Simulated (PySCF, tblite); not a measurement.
**C5H8B2: geometry, infrared bands and NMR shifts**

What infrared bands and NMR shifts should C5H8B2 (`BC/C=C/BC#C`) show?

Computed with tblite 0.8.0 and PySCF 2.14.0, with density-fitted response routines of our own, on a single molecule in the gas phase. Atoms count from 0, in the outputs and in this text.

### Step 1. The molecule as given

15 atoms, charge 0, multiplicity 1; geometry from: force field or distance geometry start.

Bonds of the start (Å): B0–C1 1.58, C1–C2 1.49, C2–C3 1.30, C3–B4 1.58, B4–C5 1.54, C5–C6 1.23, B0–H7 1.19, B0–H8 1.19, C1–H9 1.12, C1–H10 1.11, C2–H11 1.10, C3–H12 1.09, B4–H13 1.19, C6–H14 1.06.

### Step 2. Optimising the geometry with GFN2-xTB

What the job is given:

```
{"job": {"kind": "relax", "xc": "GFN2-xTB", "basis": "xTB"}, "charge": 0, "multiplicity": 1}
B     -2.672600     0.514000     0.105600
C     -1.693700    -0.058800    -0.988300
C     -0.294700    -0.108800    -0.482700
C      0.435200    -1.180100    -0.378000
B      1.897800    -1.006800     0.189500
C      2.564400     0.375500     0.254400
C      3.098200     1.481400     0.316600
H     -3.789600     0.108700     0.132500
H     -2.178100     0.986700     1.084900
H     -1.685600     0.686500    -1.818700
H     -2.050100    -1.002000    -1.457600
H      0.142200     0.854300    -0.189500
H      0.031400    -2.153900    -0.636900
H      2.625700    -1.922700    -0.045500
H      3.565200     2.434100     0.386200
```

Run with:

```
$ OMP_NUM_THREADS=1 python probes_run.py task.json out
```

The driver reads the jobs from task.json and runs them one after another.

Log:

```text
step      E/eV     max force
  0    -465.48549    2.732
  1    -465.57709    4.203
  2    -465.70602    2.066
  3    -465.80154    1.242
  4    -465.85346    0.576
  5    -465.88331    0.303
  6    -465.89082    0.316
  7    -465.90688    0.263
  8    -465.91549    0.269
  9    -465.92473    0.206
 10    -465.93108    0.232
 11    -465.93737    0.225
 12    -465.94283    0.167
 13    -465.94833    0.163
 14    -465.95327    0.210
 15    -465.95774    0.213
 16    -465.96143    0.141
 17    -465.96390    0.111
 18    -465.96536    0.083
 19    -465.96645    0.087
 20    -465.96766    0.084
 21    -465.96888    0.092
 22    -465.96969    0.064
 23    -465.97010    0.045
 24    -465.97042    0.040
 25    -465.97078    0.049
 26    -465.97114    0.047
 27    -465.97144    0.039
 28    -465.97169    0.043
 29    -465.97193    0.040
 30    -465.97217    0.044
 31    -465.97239    0.038
 32    -465.97256    0.027
 33    -465.97272    0.035
 34    -465.97288    0.031
 35    -465.97304    0.032
 36    -465.97322    0.032
 37    -465.97345    0.042
 38    -465.97372    0.043
 39    -465.97397    0.038
 40    -465.97417    0.033
 41    -465.97436    0.043
 42    -465.97459    0.051
 43    -465.97480    0.044
 44    -465.97497    0.039
 45    -465.97508    0.036
 46    -465.97519    0.033
 47    -465.97529    0.027
 48    -465.97539    0.035
 49    -465.97547    0.031
 50    -465.97555    0.025
 51    -465.97563    0.026
 52    -465.97570    0.017
 53    -465.97574    0.019
 54    -465.97578    0.016
 55    -465.97583    0.024
 56    -465.97587    0.020
 57    -465.97590    0.011
 58    -465.97591    0.011
 59    -465.97593    0.012
 60    -465.97596    0.017
 61    -465.97599    0.015
 62    -465.97600    0.008
```

Along the way: (not every step is listed)

```
step  energy from step 0 (eV)  largest force (eV/Å)
   0                   0.0000                2.7322
   1                  -0.0916                4.2031
   2                  -0.2205                2.0661
   3                  -0.3160                1.2421
   4                  -0.3680                0.5764
   5                  -0.3978                0.3030
   6                  -0.4053                0.3159
   7                  -0.4214                0.2632
   8                  -0.4300                0.2693
  12                  -0.4573                0.1670
  16                  -0.4759                0.1407
  20                  -0.4822                0.0839
  24                  -0.4849                0.0401
  28                  -0.4862                0.0433
  32                  -0.4871                0.0272
  36                  -0.4877                0.0316
  40                  -0.4887                0.0332
  44                  -0.4895                0.0388
  48                  -0.4899                0.0355
  52                  -0.4902                0.0171
  56                  -0.4904                0.0203
  57                  -0.4904                0.0114
  58                  -0.4904                0.0106
  59                  -0.4904                0.0119
  60                  -0.4905                0.0172
  61                  -0.4905                0.0153
  62                  -0.4905                0.0083
```

Distances of close pairs at the start and the end, largest changes first:

```
  bond  before (Å)  after (Å)  change (Å)
 C3–B4       1.578      1.539      -0.040
 C2–C3       1.301      1.340      +0.039
 B4–C5       1.536      1.507      -0.029
 B0–H8       1.195      1.168      -0.026
 C5–C6       1.230      1.206      -0.024
 B0–H7       1.189      1.169      -0.020
B4–H13       1.193      1.174      -0.019
C1–H10       1.112      1.093      -0.019
```

The final coordinates are the input of the step that follows.

### Step 3. Vibrational analysis with GFN2-xTB

What the job is given:

```
{"job": {"kind": "ir", "xc": "GFN2-xTB", "basis": "xTB"}, "charge": 0, "multiplicity": 1}
B     -2.710338     0.408233     0.180116
C     -1.723196    -0.070567    -0.948954
C     -0.281866    -0.022014    -0.583729
C      0.515902    -1.088786    -0.438282
B      1.992498    -1.005000    -0.014336
C      2.638712     0.339596     0.201486
C      3.165909     1.410384     0.373788
H     -3.842926     0.130789     0.098948
H     -2.329384     1.059521     1.072155
H     -1.897996     0.631172    -1.775541
H     -1.985877    -1.060742    -1.330147
H      0.120199     0.966273    -0.395907
H      0.071897    -2.061877    -0.630865
H      2.636118    -1.974303     0.141733
H      3.625935     2.345309     0.521968
```

Log:

```text
mode    cm-1     km/mol
  1      51.0      0.28
  2      88.0      0.55
  3     107.0      0.46
  4     133.9      2.03
  5     165.8      0.53
  6     238.9      0.52
  7     270.8      0.91
  8     344.6      0.46
  9     360.5      2.12
 10     554.5      0.94
 11     591.3      2.11
 12     652.1     19.37
 13     668.4     22.36
 14     709.1     57.24
 15     774.3     27.95
 16     804.1     17.54
 17     853.7    194.34
 18     871.8     30.57
 19     933.3      2.51
 20     965.3     19.83
 21    1025.5     11.61
 22    1043.8     20.26
 23    1135.9     49.06
 24    1187.7     40.70
 25    1200.7    260.02
 26    1219.3     47.01
 27    1292.0      8.32
 28    1310.7      2.64
 29    1424.2     20.51
 30    1636.4    268.61
 31    2194.2     36.38
 32    2607.8    181.63
 33    2645.4    106.20
 34    2682.8    123.45
 35    2896.2     23.38
 36    2968.3     27.94
 37    3008.1     73.53
 38    3048.7     55.32
 39    3354.4      3.25
```

The strongest bands and the atoms that carry them (share of the mass-weighted mode):

| cm⁻¹ | km/mol | atoms |
| --- | --- | --- |
| 709 | 57.2 | H14 47 %, H13 11 % |
| 854 | 194.3 | H8 21 %, H7 20 %, B0 19 % |
| 1201 | 260.0 | B4 32 %, H10 13 %, C3 10 % |
| 1636 | 268.6 | C2 51 %, C3 43 % |
| 2608 | 181.6 | H13 92 % |
| 2645 | 106.2 | H7 57 %, H8 39 % |
| 2683 | 123.5 | H8 53 %, H7 35 %, B0 11 % |
| 3008 | 73.5 | H12 91 % |

### Step 4. NMR shieldings: PBE0/pcSseg-1

Settings changed since step 3:

```diff
@@ -1,2 +1,2 @@
-{"job": {"kind": "ir", "xc": "GFN2-xTB", "basis": "xTB"}, "charge": 0, "multiplicity": 1}
+{"job": {"kind": "nmr", "xc": "PBE0", "basis": "pcSseg-1"}, "charge": 0, "multiplicity": 1}
 B     -2.710338     0.408233     0.180116
```

With the program's defaults for keys left out, this is: GIAO PBE0/pcSseg-1 NMR shielding, non-relativistic, gas phase.

Log:

```text
coarse grid: 12568 points
cycle   1  E = -244.4873664559  dE =  6.525e-01  |g| = 4.415e-01  |ddm| = 3.406e+00
cycle   2  E = -244.4655639557  dE =  2.180e-02  |g| = 5.302e-01  |ddm| = 9.740e-01
cycle   3  E = -244.5339532838  dE = -6.839e-02  |g| = 1.930e-01  |ddm| = 5.471e-01
cycle   4  E = -244.5434198837  dE = -9.467e-03  |g| = 3.324e-02  |ddm| = 1.439e-01
cycle   5  E = -244.5436668144  dE = -2.469e-04  |g| = 1.376e-02  |ddm| = 3.544e-02
cycle   6  E = -244.5437107089  dE = -4.389e-05  |g| = 4.452e-03  |ddm| = 1.334e-02
cycle   7  E = -244.5437160480  dE = -5.339e-06  |g| = 9.639e-04  |ddm| = 4.725e-03
final grid: 121432 points
cycle   8  E = -244.5843500713  dE = -3.929e-05  |g| = 7.172e-03  |ddm| = 3.151e-02
cycle   9  E = -244.5843453472  dE =  4.724e-06  |g| = 8.354e-03  |ddm| = 1.420e-02
cycle  10  E = -244.5843640181  dE = -1.867e-05  |g| = 1.574e-03  |ddm| = 7.943e-03
cycle  11  E = -244.5843646830  dE = -6.649e-07  |g| = 3.299e-04  |ddm| = 1.529e-03
cycle  12  E = -244.5843647065  dE = -2.356e-08  |g| = 1.267e-04  |ddm| = 3.140e-04
cycle  13  E = -244.5843647095  dE = -2.951e-09  |g| = 6.979e-05  |ddm| = 1.300e-04
cycle  14  E = -244.5843647108  dE = -1.260e-09  |g| = 1.180e-05  |ddm| = 5.317e-05
cycle  15  E = -244.5843647108  dE = -3.536e-11  |g| = 2.896e-06  |ddm| = 1.256e-05
converged SCF energy = -244.5843647108

GIAO shielding tensors (ppm)
atom      isotropic    diamagn.    paramagn.     s11        s22        s33       span
  0 B       12.022     191.324    -179.302    -60.412    -34.527    131.007    191.418
  1 C      138.333     252.125    -113.792    115.762    142.733    156.503     40.741
  2 C        9.575     259.295    -249.720   -103.043    -17.315    149.081    252.125
  3 C       43.736     255.927    -212.192    -74.244     40.489    164.961    239.205
  4 B       47.883     193.317    -145.434     -7.588     24.140    127.098    134.686
  5 C       87.971     255.733    -167.762    -16.156    -13.455    293.523    309.679
  6 C       62.060     261.881    -199.821      9.009     19.976    157.194    148.185
  7 H       23.672      28.946      -5.274     16.515     26.579     27.922     11.407
  8 H       23.852      29.521      -5.669     15.807     27.565     28.184     12.377
  9 H       29.253      29.160       0.094     24.197     29.352     34.211     10.013
 10 H       28.308      30.547      -2.239     24.465     28.988     31.470      7.005
 11 H       23.470      35.919     -12.448     20.074     22.702     27.636      7.562
 12 H       24.850      32.755      -7.904     20.967     24.951     28.634      7.667
 13 H       25.653      27.872      -2.219     23.641     25.893     27.426      3.786
 14 H       27.656      33.547      -5.891     24.710     25.573     32.686      7.976
```

Run time: 31 s. Hardware: 1 thread of Arm Neoverse N1, shared host; peak memory 0.72 GiB.

The references, computed at this level on geometries of the same kind, shield at (ppm): 1H TMS 31.72, 13C TMS 186.9, 11B BF3·OEt2 100.1. Their shielding less the atom's gives the shift. The references are single molecules in the gas phase. Atoms listed in one row are averaged.

| atoms | environment | σ (ppm) | δ (ppm) | δ scaled to CDCl3 |
| --- | --- | --- | --- | --- |
| C2 | alkene CH | 9.6 | 177.4 | 171.2 |
| C3 | alkene CH | 43.7 | 143.2 | 137.8 |
| C6 | terminal alkyne carbon | 62.1 | 124.9 | 120.0 |
| C5 | alkyne carbon | 88.0 | 99.0 | 94.7 |
| C1 | allylic sp3 CH2 bonded to B | 138.3 | 48.6 | 45.5 |
| H11 | hydrogen on an alkene CH | 23.47 | 8.25 | 7.88 |
| H7, H8 | hydrogen on a boron bonded to C | 23.76 | 7.95 | – |
| H12 | hydrogen on an alkene CH | 24.85 | 6.87 | 6.58 |
| H13 | hydrogen on a boron bonded to 2 C | 25.65 | 6.06 | – |
| H14 | hydrogen on a terminal alkyne carbon | 27.66 | 4.06 | 3.93 |
| H9, H10 | hydrogen on an allylic sp3 CH2 bonded to B | 28.78 | 2.94 | 2.87 |
| B0 | boron bonded to C, 2 H | 12.0 | 88.0 | – |
| B4 | boron bonded to 2 C, H | 47.9 | 52.2 | – |

The scaled column applies a straight-line fit of computed shieldings to shifts measured in CDCl3 (root-mean-square error 0.16 ppm for H, 1.9 ppm for C).

Charges from the same density, by scheme (e):

```
atoms  Mulliken    IAO  Hirshfeld  ESP fit
   B0      0.20   0.10       0.18     0.50
   C1     -0.38  -0.42      -0.13    -0.32
   C2     -0.15  -0.03       0.01     0.20
   C3     -0.33  -0.30      -0.13    -0.60
   B4      0.38   0.08       0.13     0.52
   C5     -0.06  -0.12      -0.11    -0.27
   C6     -0.24  -0.20      -0.08    -0.28
```

Mayer bond orders: B0–C1 0.98, C1–C2 1.06, C2–C3 1.79, C3–B4 1.06, B4–C5 1.06, C5–C6 2.48.

### Step 5. What came out

| quantity | value |
| --- | --- |
| strongest single infrared mode (GFN2-xTB) | 1636 cm⁻¹, 269 km/mol |
| zero-point energy (GFN2-xTB) | 68.6 kcal/mol |
| 13C shifts against TMS (PBE0/pcSseg-1) | 177.4, 143.2, 124.9, 99.0, 48.6 ppm |
| 1H shifts against TMS (PBE0/pcSseg-1, means over atoms taken as alike) | 8.25, 7.95, 6.87, 6.06, 4.06, 2.94 ppm |
| 11B shifts against BF3·OEt2 (PBE0/pcSseg-1) | 88.0, 52.2 ppm |

What this shows: Relaxing lowered the energy by 0.491 eV in 62 steps; the close pair that moved most is C3–B4, from 1.578 to 1.539 Å. All 39 modes are real, so the xTB geometry is a minimum. The strongest single mode, at 1636 cm⁻¹, moves mainly C2 and C3. Unscaled tight-binding wavenumbers are off by several per cent, some by more. Its intensities can rank the bands wrongly. At PBE0/pcSseg-1: The largest span, 310 ppm, is at C5, where the paramagnetic term is -168 ppm.
